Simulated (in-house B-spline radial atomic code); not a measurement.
**Th⁷⁹⁺: excited configurations**

Wanted: excitation energies of Th⁷⁹⁺ as differences of total energies (ΔSCF).

Program: in-house B-spline radial atomic code version 1. Level of theory: Dirac-Hartree-Fock, average of configuration, Fermi nucleus, basis-set limit. These are calculated values, not measurements, unless marked.

## Step 1: Starting point

```
element       : thorium (Z = 90)
charge        : +79
electrons     : 11
configuration : [Ne] 3s1
Hamiltonian   : Dirac-Coulomb
nucleus       : Fermi, rms radius 5.785 fm
```

The outer shells:

[Ne] 3s1
```
[Ne] core
3s [↑ ]
```

The boxes draw the filling by Hund's rule, which heavy ions in jj coupling don't follow; these runs average over all states of the configuration.

Settings, as recorded:

```ini
Z = 90
electrons = 11.0
configuration = [Ne] 3s1
hamiltonian = dirac
method = hf
spin_polarised = False
nucleus = fermi
rms_radius = 5.7848
mass_number = 232
atomic_mass = 232.038053606
speed_of_light = 137.035999084
```

From the earlier run of the reference: total energy -17682.305110 hartree. Levels, eight at most:

```tsv
orbital	occupation	energy (eV)	<r> (bohr)
1s1/2	2	-118399.6	0.01409
2s1/2	2	-28115.4	0.05763
2p1/2	2	-27441.4	0.04681
2p3/2	4	-23895.7	0.05632
3s1/2	1	-11538.1	0.1404
```

## Step 2: [He] 2s1 2p6 3s1 4p1

The settings differ from step 1 so:

```diff
@@ -2,3 +2,3 @@
 electrons = 11.0
-configuration = [Ne] 3s1
+configuration = [He] 2s1 2p6 3s1 4p1
 hamiltonian = dirac
```

The program writes no log. Results of the run, from its result record (rounded, main fields):

```text
{
  "status": "converged",
  "iterations": 15,
  "energy [hartree]": {"total": -16866.3650404, "kinetic": 21371.5816305, "nuclear": -39094.1736807, "coulomb": 1007.46896182, "exact_exchange": -151.241952012},
  "breit [hartree]": {"gaunt": 26.23967, "retardation": -2.258316, "frequency_dependence": -0.7478456},
  "qed [hartree]": {"self_energy": 27.72976, "uehling": -6.785536, "wichmann_kroll": 0.3530125},
  "recoil [hartree]": 0.02819874,
  "total_with_corrections [hartree]": -16821.8060879,
  "orbitals [hartree, bohr; first row names the columns]": [
    ["name", "occ", "eps", "<r>"],
    ["1s1/2", 2.0, -4366.6021, 0.014091],
    ["2s1/2", 1.0, -982.36517, 0.05413],
    ["2p1/2", 2.0, -1018.993, 0.046608],
    ["2p3/2", 4.0, -887.43103, 0.056077],
    ["3s1/2", 1.0, -490.07781, 0.14277],
    ["4p1/2", 0.33333, -226.61053, 0.25109],
    ["4p3/2", 0.66667, -211.86582, 0.26975]
  ],
  "sum_r [bohr^k]": {"-1": 434.4923, "1": 0.8061375, "2": 0.1268372},
  "energy_minus_base [hartree]": 815.940069,
  "energy_minus_base_with_corrections [hartree]": 812.780157
}
```

Wall time 0.63 s (1 thread, shared host).

energy_minus_base is the energy less that of the reference run.

## Step 3: [He] 2s2 2p5 3s1 7f1

The settings differ from step 2 so:

```diff
@@ -2,3 +2,3 @@
 electrons = 11.0
-configuration = [He] 2s1 2p6 3s1 4p1
+configuration = [He] 2s2 2p5 3s1 7f1
 hamiltonian = dirac
```

Results of the run:

```text
{
  "status": "converged",
  "iterations": 7,
  "energy [hartree]": {"total": -16826.9007158, "kinetic": 21562.793328, "nuclear": -39202.7084843, "coulomb": 967.444526957, "exact_exchange": -154.430086478},
  "breit [hartree]": {"gaunt": 25.44986, "retardation": -2.059599, "frequency_dependence": -0.5887669},
  "qed [hartree]": {"self_energy": 29.44283, "uehling": -7.238789, "wichmann_kroll": 0.3750557},
  "recoil [hartree]": 0.03019048,
  "total_with_corrections [hartree]": -16781.4899346,
  "orbitals [hartree, bohr; first row names the columns]": [
    ["name", "occ", "eps", "<r>"],
    ["1s1/2", 2.0, -4371.9455, 0.014082],
    ["2s1/2", 2.0, -1046.1189, 0.057424],
    ["2p1/2", 1.6667, -1023.8719, 0.046576],
    ["2p3/2", 3.3333, -892.38315, 0.056006],
    ["3s1/2", 1.0, -430.67745, 0.13936],
    ["7f5/2", 0.42857, -66.177665, 0.83012],
    ["7f7/2", 0.57143, -65.8953, 0.83417]
  ],
  "sum_r [bohr^k]": {"-1": 435.7065, "1": 1.379122, "2": 0.8316912},
  "energy_minus_base [hartree]": 855.404394,
  "energy_minus_base_with_corrections [hartree]": 853.09631
}
```

It took 0.54 s on 1 thread, shared host.

## Step 4: Configuration [Ne] 7g1

The settings differ from step 3 so:

```diff
@@ -2,3 +2,3 @@
 electrons = 11.0
-configuration = [He] 2s2 2p5 3s1 7f1
+configuration = [Ne] 7g1
 hamiltonian = dirac
```

Results of the run:

```text
{
  "status": "converged",
  "iterations": 7,
  "energy [hartree]": {"total": -17323.9732077, "kinetic": 22082.3299298, "nuclear": -40298.7449127, "coulomb": 1068.6882147, "exact_exchange": -176.246439614},
  "breit [hartree]": {"gaunt": 27.46848, "retardation": -2.300272, "frequency_dependence": -0.7150081},
  "qed [hartree]": {"self_energy": 29.10178, "uehling": -7.122438, "wichmann_kroll": 0.3697284},
  "recoil [hartree]": 0.02966621,
  "total_with_corrections [hartree]": -17277.1412727,
  "orbitals [hartree, bohr; first row names the columns]": [
    ["name", "occ", "eps", "<r>"],
    ["1s1/2", 2.0, -4359.055, 0.014089],
    ["2s1/2", 2.0, -1039.4144, 0.057602],
    ["2p1/2", 2.0, -1015.2093, 0.046764],
    ["2p3/2", 4.0, -884.62381, 0.056258],
    ["7g7/2", 0.44444, -65.76893, 0.78601],
    ["7g9/2", 0.55556, -65.606846, 0.78846]
  ],
  "sum_r [bohr^k]": {"-1": 447.8824, "1": 1.249314, "2": 0.7308269},
  "energy_minus_base [hartree]": 358.331902,
  "energy_minus_base_with_corrections [hartree]": 357.444972
}
```

It took 0.51 s on 1 thread, shared host.

## Step 5: [He] 2s1 2p6 3s1 6p1

The settings differ from step 4 so:

```diff
@@ -2,3 +2,3 @@
 electrons = 11.0
-configuration = [Ne] 7g1
+configuration = [He] 2s1 2p6 3s1 6p1
 hamiltonian = dirac
```

Results of the run:

```text
{
  "status": "converged",
  "iterations": 15,
  "energy [hartree]": {"total": -16743.6374446, "kinetic": 21231.159875, "nuclear": -38804.2058585, "coulomb": 980.156245241, "exact_exchange": -150.747706276},
  "breit [hartree]": {"gaunt": 26.05763, "retardation": -2.225866, "frequency_dependence": -0.7394277},
  "qed [hartree]": {"self_energy": 27.7069, "uehling": -6.783801, "wichmann_kroll": 0.3528889},
  "recoil [hartree]": 0.02808423,
  "total_with_corrections [hartree]": -16699.2410382,
  "orbitals [hartree, bohr; first row names the columns]": [
    ["name", "occ", "eps", "<r>"],
    ["1s1/2", 2.0, -4369.69, 0.01409],
    ["2s1/2", 1.0, -984.86438, 0.05411],
    ["2p1/2", 2.0, -1021.6993, 0.046596],
    ["2p3/2", 4.0, -890.0557, 0.056061],
    ["3s1/2", 1.0, -492.31117, 0.14267],
    ["6p1/2", 0.33333, -96.857768, 0.60562],
    ["6p3/2", 0.66667, -92.64905, 0.63386]
  ],
  "sum_r [bohr^k]": {"-1": 431.2704, "1": 1.166844, "2": 0.4859475},
  "energy_minus_base [hartree]": 938.667665,
  "energy_minus_base_with_corrections [hartree]": 935.345206
}
```

Wall time 0.66 s (1 thread, shared host).

## Step 6: [He] 2s2 2p5 3s1 6g1

The settings differ from step 5 so:

```diff
@@ -2,3 +2,3 @@
 electrons = 11.0
-configuration = [He] 2s1 2p6 3s1 6p1
+configuration = [He] 2s2 2p5 3s1 6g1
 hamiltonian = dirac
```

Results of the run:

```text
{
  "status": "converged",
  "iterations": 7,
  "energy [hartree]": {"total": -16850.3051827, "kinetic": 21586.0511304, "nuclear": -39255.2953871, "coulomb": 973.353363918, "exact_exchange": -154.414289866},
  "breit [hartree]": {"gaunt": 25.44736, "retardation": -2.058996, "frequency_dependence": -0.5889212},
  "qed [hartree]": {"self_energy": 29.44291, "uehling": -7.238824, "wichmann_kroll": 0.3750575},
  "recoil [hartree]": 0.03024561,
  "total_with_corrections [hartree]": -16804.8963506,
  "orbitals [hartree, bohr; first row names the columns]": [
    ["name", "occ", "eps", "<r>"],
    ["1s1/2", 2.0, -4371.3619, 0.014082],
    ["2s1/2", 2.0, -1045.5295, 0.057423],
    ["2p1/2", 1.6667, -1023.2851, 0.046576],
    ["2p3/2", 3.3333, -891.79362, 0.056005],
    ["3s1/2", 1.0, -430.04198, 0.13936],
    ["6g7/2", 0.44444, -89.564505, 0.54367],
    ["6g9/2", 0.55556, -89.305793, 0.54588]
  ],
  "sum_r [bohr^k]": {"-1": 436.2908, "1": 1.091578, "2": 0.3825023},
  "energy_minus_base [hartree]": 831.999927,
  "energy_minus_base_with_corrections [hartree]": 829.689894
}
```

It took 0.52 s on 1 thread, shared host.

Radial density 4πr²n(r) and radial functions P(r) = rR(r):

```tsv
r (bohr)	4πr²n	2p3/2	3s1/2	6g9/2
0.00126	26.91	0.0318	0.6684	0.0000
0.00185	43.29	0.0640	0.8353	0.0000
0.00272	66.23	0.1276	1.0081	0.0000
0.00400	94.02	0.2497	1.1493	0.0000
0.00589	119.9	0.4771	1.1889	0.0000
0.00866	131.4	0.8746	1.0183	0.0000
0.0127	120.2	1.5099	0.5184	0.0000
0.0187	99.79	2.4135	-0.3650	0.0002
0.0275	103.7	3.4137	-1.3857	0.0012
0.0405	125.4	4.0499	-1.8319	0.0067
0.0595	100.3	3.7140	-0.8048	0.0326
0.0875	39.27	2.3403	1.5306	0.1375
0.129	13.67	0.8431	3.0370	0.4610
0.189	5.614	0.1389	2.1005	1.0346
0.278	1.496	0.0069	0.5388	1.0985
0.409	0.2758	0.0001	0.0376	-0.5109
0.601	2.714	0.0000	0.0004	-1.6470
0.884	0.3234	0.0000	0.0000	-0.5721
1.30	0.0007260	0.0000	0.0000	-0.0273
1.91	7.522e-09	0.0000	0.0000	-0.0001
```

Clear maxima of the radial density (full grid of the record): 0.0087, 0.041, 0.60 bohr.

X-ray form factor of the spherical density:

```tsv
sinθ/λ (1/Å)	f (electrons)
0	11.000
0.1	10.972
0.2	10.891
0.3	10.766
0.4	10.608
0.6	10.252
0.8	9.927
1	9.683
1.4	9.379
1.8	9.051
2.5	8.230
4	6.600
6	4.750
```

## Step 7: Energies above the reference

| net move | configuration | energy above the reference (eV) | with Breit, QED, recoil (eV) | largest <r> (bohr) |
| --- | --- | --- | --- | --- |
| 3s → 7g | [Ne] 7g1 | 9750.71 | 9726.57 | 0.788 |
| 2s → 4p | [He] 2s1 2p6 3s1 4p1 | 22202.9 | 22116.9 | 0.270 |
| 2p → 6g | [He] 2s2 2p5 3s1 6g1 | 22639.9 | 22577.0 | 0.546 |
| 2p → 7f | [He] 2s2 2p5 3s1 7f1 | 23276.7 | 23213.9 | 0.834 |
| 2s → 6p | [He] 2s1 2p6 3s1 6p1 | 25542.4 | 25452.0 | 0.634 |

Quantum defects of the promoted electron, δ = n − ζ/√(−2ε) with ζ = 80 and ε its orbital energy in hartree:

| promotion | δ |
| --- | --- |
| 3s → 7g | 0.020 |
| 2s → 4p | 0.158 |
| 2p → 6g | 0.018 |
| 2p → 7f | 0.038 |
| 2s → 6p | 0.167 |

What this shows: The lowest of them is 3s → 7g at 9750.71 eV and the highest 2s → 6p at 25542.4 eV. Koopmans' estimate of the ionisation threshold is 11538.1 eV; 4 configurations exceed it by over 2 % and could autoionise. Of those tabulated, the defect is largest for 6p (0.17) and least for 6g (0.02); at this charge much of the defect is relativistic. Two partly filled shells share a symmetry and can mix in the average, which may lower the energy, for: 2s → 4p; 2s → 6p. These are averages over configurations, without correlation, not spectroscopic levels.
